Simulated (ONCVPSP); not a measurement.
# Pseudopotential generation for lithium: ONCV, PBE

Task: generate the file, and judge it by its errors in other configurations, its logarithmic derivatives, its ghosts and its cutoff.

Method: ONCVPSP 4.0.1, PBE, scalar-relativistic.

### Step 1. Starting point

The settings as typed:

```json
{
  "element": "lithium (Li, Z = 3)",
  "type": "optimised norm-conserving Vanderbilt (ONCV)",
  "frozen core": "none",
  "valence charge": "3",
  "reference configuration": "1s2 2s1",
  "partial waves": "1s+2s: rc 1.10 bohr, ncon 4, nbas 7, qcut 9.7 1/bohr, 2 projectors; p scattering state at 0.28 Ha: rc 1.05 bohr, ncon 4, nbas 6, qcut 6.4 1/bohr, 3 projectors, debl 2.8 Ha; d scattering state at 0.03 Ha: rc 1.00 bohr, ncon 4, nbas 8, qcut 10.9 1/bohr, 1 projector",
  "local potential": "polynomial inside 0.75 bohr (lpopt 3, dvloc0 1 Ha)",
  "core correction": "not asked for"
}
```

The nodes and maxima of the atom's own shells, from an earlier all-electron run, set the scale for the radii.

All-electron outer shells of the reference configuration (PBE, scalar-relativistic, ld1.x):

| shell | level (eV) | outermost node (bohr) | outermost maximum (bohr) |
| --- | --- | --- | --- |
| 1s | -51.85 | – | 0.36 |
| 2s | -2.87 | 0.83 | 3.12 |
| 2p | -1.09 | – | 3.81 |

### Step 2. The generation run

The input, Li.dat:

```
# ATOM AND REFERENCE CONFIGURATION
# atsym  z   nc   nv     iexc    psfile
  Li 3.00    0    2        4      upf
#
#   n    l    f
    1    0    2.00
    2    0    1.00
#
# PSEUDOPOTENTIAL AND OPTIMIZATION
# lmax
    2
#
#   l,   rc,      ep,       ncon, nbas, qcut
    0    1.10    0.00    4    7    9.70
    1    1.05    0.28    4    6    6.40
    2    1.00    0.03    4    8   10.90
#
# LOCAL POTENTIAL
# lloc, lpopt,  rc(5),   dvloc0
    4    3    0.75    1.00
#
# VANDERBILT-KLEINMAN-BYLANDER PROJECTORs
# l, nproj, debl
    0    2    3.10
    1    3    2.80
    2    1    2.70
#
# MODEL CORE CHARGE
# icmod, fcfact, rcfact
    0    0.00    0.00
#
# LOG DERIVATIVE ANALYSIS
# epsh1, epsh2, depsh
   -3.00    5.00    0.02
#
# OUTPUT GRID
# rlmax, drl
    6.00    0.01
#
# TEST CONFIGURATIONS
# ncnf
    4
# nvcnf
#   n    l    f
    2
    1    0    2.00
    2    0    0.00
#
    2
    1    0    2.00
    2    0    0.50
#
    3
    1    0    2.00
    2    0    0.00
    2    1    1.00
#
    2
    1    0    1.00
    2    0    1.00
#
```

On the command line:

```console
$ oncvpsp.x < Li.dat > Li.out
```

The output, Li.out (without the consistency checks and plot data):

```text
ONCVPSP  (Optimized Norm-Conservinng Vanderbilt PSeudopotential)
scalar-relativistic version 4.0.1

#   n    l    f        energy (Ha)
    1    0    2.00    -1.9056244E+00
    2    0    1.00    -1.0562447E-01

Reference configufation results
  iterations    24
  all-electron total energy (Ha)   -7.45219754D+00

Begin loop to  construct optimized pseudo wave functions
and semi-local pseudopoentials for all angular momenta

Calculating optimized projector #   1

 for l=   0

    Fraction of norm inside rc  0.914151
    Optimizing pswf for qcut=   9.72 a_B^-1,  ecut=  47.21 Ha
    Residual kinetic energy error=  5.82D-05 Ha

    Energy error per electron        Cutoff
         Ha          eV             Ha
         0.01000     0.27211       30.00
         0.00100     0.02721       38.26
         0.00010     0.00272       45.24
         0.00001     0.00027       95.47

Calculating optimized projector #   2

 for l=   0

    Fraction of norm inside rc  0.016333
    Optimizing pswf for qcut=   9.72 a_B^-1,  ecut=  47.21 Ha
    Residual kinetic energy error=  6.62D-06 Ha

    Energy error per electron        Cutoff
         Ha          eV             Ha
         0.01000     0.27211       15.80
         0.00100     0.02721       28.38
         0.00010     0.00272       37.76
         0.00001     0.00027       45.75

   Wellstate for l =  1  n =  2
     eigenvalue =   0.2800
     asymptotic potential =   0.7800
     half-point radius =  2.9135

   Wellstate for l =  1  n =  4
     eigenvalue =   3.0800
     asymptotic potential =   3.5800
     half-point radius =  3.0432

   Wellstate for l =  1  n =  5
     eigenvalue =   5.8800
     asymptotic potential =   6.3800
     half-point radius =  2.8319

Calculating optimized projector #   1

 for l=   1

    Fraction of norm inside rc  0.079410
    Optimizing pswf for qcut=   6.41 a_B^-1,  ecut=  20.55 Ha
    Residual kinetic energy error=  4.22D-04 Ha

    Energy error per electron        Cutoff
         Ha          eV             Ha
         0.01000     0.27211        6.16
         0.00100     0.02721       16.19
         0.00010     0.00272       29.59
         0.00001     0.00027       75.70

Calculating optimized projector #   2

 for l=   1

    Fraction of norm inside rc  0.101857
    Optimizing pswf for qcut=   6.41 a_B^-1,  ecut=  20.55 Ha
    Residual kinetic energy error=  2.11D-03 Ha

    Energy error per electron        Cutoff
         Ha          eV             Ha
         0.01000     0.27211       13.28
         0.00100     0.02721       24.04
         0.00010     0.00272       35.12
         0.00001     0.00027       73.35

Calculating optimized projector #   3

 for l=   1

    Fraction of norm inside rc  0.067664
    Optimizing pswf for qcut=   6.41 a_B^-1,  ecut=  20.55 Ha
    Residual kinetic energy error=  6.52D-03 Ha

    Energy error per electron        Cutoff
         Ha          eV             Ha
         0.01000     0.27211       17.98
         0.00100     0.02721       30.18
         0.00010     0.00272       40.45
         0.00001     0.00027       89.54

   Wellstate for l =  2  n =  3
     eigenvalue =   0.0300
     asymptotic potential =   0.5300
     half-point radius = 40.1980

Calculating optimized projector #   1

 for l=   2

    Fraction of norm inside rc  0.000007
    Optimizing pswf for qcut=  10.90 a_B^-1,  ecut=  59.43 Ha
    Residual kinetic energy error=  1.03D-09 Ha

    Energy error per electron        Cutoff
         Ha          eV             Ha
         0.01000     0.27211        0.13
         0.00100     0.02721        0.39
         0.00010     0.00272        0.83
         0.00001     0.00027        1.83

Construct Vanderbilt / Kleinmman-Bylander projectors

B matrix Hermiticity error, ll=   0
   1   2    3.4355E-05

  Orthonormal projector coefficients -6.6201E+00 -1.7488E+00

B matrix Hermiticity error, ll=   1
   1   2   -4.0440E-05
   1   3    8.5478E-05
   2   3    7.3531E-05

  Orthonormal projector coefficients -2.0288E+02 -4.5839E+00 -1.1937E+00

Pseudoatom total energy   -7.272515

Diagnostic tests using Vanderbilt-Kleinman-Bylander pseudopotentials
  1 or more projectors used as specified by nproj input data

   l    rcore       rmatch      e in        delta e   norm test  slope test

   0   1.1035545   1.1370608  -1.9056244   0.0000000   1.0000590   1.0000543
   0   1.1035545   1.1370608  -0.1056245   0.0000008   1.0000185   1.0000169

   1   1.0519859   1.0839265   0.2800000   0.0000105   1.0000559   1.0000559
   1   1.0519859   1.0839265   3.0800000   0.0000194   1.0001207   1.0001207
   1   1.0519859   1.0839265   5.8800000  -0.0000197   1.0002310   1.0002310

   2   1.0028271   1.0332751   0.0300000   0.0000216   1.0000007   1.0000007

 Testing for bound ghosts
   n   l    E NL Schr. Eq   E Basis Diag.   E Cutoff

   1   0       -1.905624       -1.905396    154.95
   2   0       -0.105624        0.341245    154.95

       1                     -101.236637    198.45  WARNING - GHOST(-)
   2   1       -0.040051        0.414491    198.45

 Testing for highly-localized positive-energy ghosts
       l    <radius>/rc     E Basis Diag.   E Cutoff

Test configuration 0

   n   l     f        eae           eps        diff
   1   0  2.0000   -1.90562444   -1.90562439    4.88D-08
   2   0  1.0000   -0.10562447   -0.10562366    8.04D-07

    Total energies and differences
      AE_ref= -7.45219754D+00  AE_tst= -7.45219754D+00  dif=  0.00D+00
      PS_ref= -7.27251548D+00  PS_tst= -7.27251548D+00  dif= -4.44D-15
      PSP excitation error=  4.44D-15

Test configuration 1

   n   l     f        eae           eps        diff
   1   0  2.0000   -2.22019460   -2.21919704    9.98D-04

    Total energies and differences
      AE_ref= -7.45219754D+00  AE_tst= -7.25755689D+00  dif=  1.95D-01
      PS_ref= -7.27251548D+00  PS_tst= -7.07788670D+00  dif=  1.95D-01
      PSP excitation error=  1.19D-05

Test configuration 2

   n   l     f        eae           eps        diff
   1   0  2.0000   -2.04910014   -2.04871670    3.83D-04
   2   0  0.5000   -0.19634943   -0.19633933    1.01D-05

    Total energies and differences
      AE_ref= -7.45219754D+00  AE_tst= -7.37691231D+00  dif=  7.53D-02
      PS_ref= -7.27251548D+00  PS_tst= -7.19723217D+00  dif=  7.53D-02
      PSP excitation error=  1.92D-06

Test configuration 3

   n   l     f        eae           eps        diff
   1   0  2.0000   -1.96094573   -1.95966247    1.28D-03
   2   1  1.0000   -0.05746040   -0.05746008    3.23D-07

    Total energies and differences
      AE_ref= -7.45219754D+00  AE_tst= -7.38652277D+00  dif=  6.57D-02
      PS_ref= -7.27251548D+00  PS_tst= -7.20685605D+00  dif=  6.57D-02
      PSP excitation error=  1.53D-05

Test configuration 4

   n   l     f        eae           eps        diff
   1   0  1.0000   -3.15975617   -3.08596738    7.38D-02
   2   0  1.0000   -0.45571618   -0.45286929    2.85D-03

    Total energies and differences
      AE_ref= -7.45219754D+00  AE_tst= -4.93828910D+00  dif=  2.51D+00
      PS_ref= -7.27251548D+00  PS_tst= -4.79055711D+00  dif=  2.48D+00
      PSP excitation error=  3.20D-02
```

Run time: 2.3 s. Hardware: 1 thread of Intel Xeon 6975P-C, shared host.

All-electron and pseudo partial waves u(r) = r·R(r), from the program's wave files:

| r (bohr) | 1s AE | 1s PS |
| --- | --- | --- |
| 0.055 | 0.4334 | 0.2625 |
| 0.110 | 0.7363 | 0.5112 |
| 0.165 | 0.9397 | 0.7339 |
| 0.220 | 1.0683 | 0.9206 |
| 0.275 | 1.1414 | 1.0649 |
| 0.330 | 1.1734 | 1.1643 |
| 0.385 | 1.1754 | 1.2196 |
| 0.440 | 1.1558 | 1.2347 |
| 0.495 | 1.1208 | 1.2159 |
| 0.550 | 1.0753 | 1.1707 |
| 0.605 | 1.0230 | 1.1075 |
| 0.660 | 0.9666 | 1.0338 |
| 0.715 | 0.9083 | 0.9563 |
| 0.770 | 0.8496 | 0.8800 |
| 0.825 | 0.7916 | 0.8083 |
| 0.880 | 0.7351 | 0.7427 |
| 0.935 | 0.6807 | 0.6833 |
| 0.990 | 0.6288 | 0.6294 |
| 1.045 | 0.5796 | 0.5796 |
| 1.100 | 0.5333 | 0.5333 |
| 1.155 | 0.4899 | 0.4899 |
| 1.210 | 0.4494 | 0.4493 |
| 1.265 | 0.4116 | 0.4116 |
| 1.320 | 0.3766 | 0.3766 |
| 1.375 | 0.3441 | 0.3441 |
| 1.430 | 0.3141 | 0.3141 |

### Step 3. Transferability, from the output's test configurations

Energies count from the reference configuration 1s2 2s1; the error is all-electron less pseudo.

```csv
valence configuration,charge,ΔE all-electron (eV),error AE − PS (meV)
1s2 2s0,+1,5.296,+0.3
1s2 2s0.5,+0.5,2.049,+0.1
1s2 2s0 2p1,0,1.787,+0.4
1s1 2s1,+1,68.408,+871
```

### Step 4. Scattering by logarithmic derivatives

Taken from the files of the generation run. The phase is arctan(r·R′/R) of the radial function R, unwrapped, with energies in Ha. A pole is an energy at which the radial function vanishes at the test radius. The pseudo phase is shifted by a multiple of π to meet the all-electron one at the reference energy. Levels narrower than the energy grid can be missing from the poles. The last column is the largest difference on the grid between −0.5 and +0.5 Ha.

```tsv
channel	radius (bohr)	reference (Ha)	poles AE	poles PS	window around the reference with phases within 0.05 rad (Ha)	largest difference near zero (rad)
s	1.12	-0.11	-1.32	-1.32	the whole range	0.000
p	1.06	0.28	none	none	the whole range	0.000
d	1.01	0.03	none	none	the whole range	0.000
```

Phases (rad) along the scan:

| E (Ha) | p AE | p PS | d AE | d PS |
| --- | --- | --- | --- | --- |
| -2.98 | 1.018 | 1.018 | 1.180 | 1.180 |
| -2.54 | 0.963 | 0.963 | 1.162 | 1.162 |
| -2.10 | 0.895 | 0.895 | 1.141 | 1.141 |
| -1.66 | 0.806 | 0.806 | 1.118 | 1.118 |
| -1.22 | 0.690 | 0.690 | 1.091 | 1.091 |
| -0.78 | 0.534 | 0.534 | 1.060 | 1.060 |
| -0.34 | 0.326 | 0.326 | 1.024 | 1.024 |
| 0.10 | 0.060 | 0.060 | 0.982 | 0.982 |
| 0.54 | -0.241 | -0.241 | 0.932 | 0.932 |
| 0.98 | -0.532 | -0.532 | 0.871 | 0.871 |
| 1.42 | -0.774 | -0.774 | 0.797 | 0.797 |
| 1.86 | -0.960 | -0.960 | 0.706 | 0.706 |
| 2.30 | -1.099 | -1.099 | 0.593 | 0.593 |
| 2.74 | -1.204 | -1.204 | 0.452 | 0.452 |
| 3.18 | -1.286 | -1.286 | 0.280 | 0.281 |
| 3.62 | -1.352 | -1.352 | 0.079 | 0.080 |
| 4.06 | -1.406 | -1.406 | -0.141 | -0.140 |
| 4.50 | -1.452 | -1.452 | -0.360 | -0.359 |
| 4.94 | -1.493 | -1.493 | -0.561 | -0.559 |

### Step 5. Convergence and ghost test

From the same output: the cutoffs (Ha) at which the residual kinetic energy of the hardest occupied pseudo-wave falls to 1 and 0.1 mHa per electron are 38 Ha and 45 Ha.

The program's own ghost test: GHOST(-) flagged for p at -2754.8 eV; no localised positive-energy state flagged.

Cutoff (Ha) at which the first wave of each channel reaches a given error (Ha per electron):

| error | s | p | d |
| --- | --- | --- | --- |
| 1.0e-02 | 30.0 | 6.2 | 0.1 |
| 3.2e-03 | 34.4 | 10.5 | 0.2 |
| 1.0e-03 | 38.3 | 16.2 | 0.4 |
| 3.2e-04 | 41.8 | 22.0 | 0.6 |
| 1.0e-04 | 45.2 | 29.6 | 0.8 |
| 3.2e-05 | 61.1 | 65.6 | 1.1 |
| 1.0e-05 | 95.5 | 75.7 | 1.8 |

### Step 6. Results

```
                                                quantity                  value
  cutoffs for 1 and 0.1 mHa per electron, occupied waves        38 Ha and 45 Ha
                                            bound ghosts       p at -2754.79 eV
                                          GHOST(+) flags     none at low energy
                            largest test error (AE − PS)  +871 meV, for 1s1 2s1
largest phase difference near zero energy, channels read              0.000 rad
```

**Reading.** It has a bound ghost (p), a state that the atom doesn't have, and that rules the file out. The worst unpolarised test, 1s1 2s1, is off by 871 meV on 68.4 eV; by total energies transferability rates as poor. That test lies far up in energy; among those under 40 eV, nearer to bonding, the largest error is 0.4 meV. It counts as hard, with 38 Ha needed at the looser tolerance. At the looser tolerance the 1s wave is the slowest; 2s needs 28 Ha. Near zero energy the phases of the channels with partial waves agree within 0.001 rad.
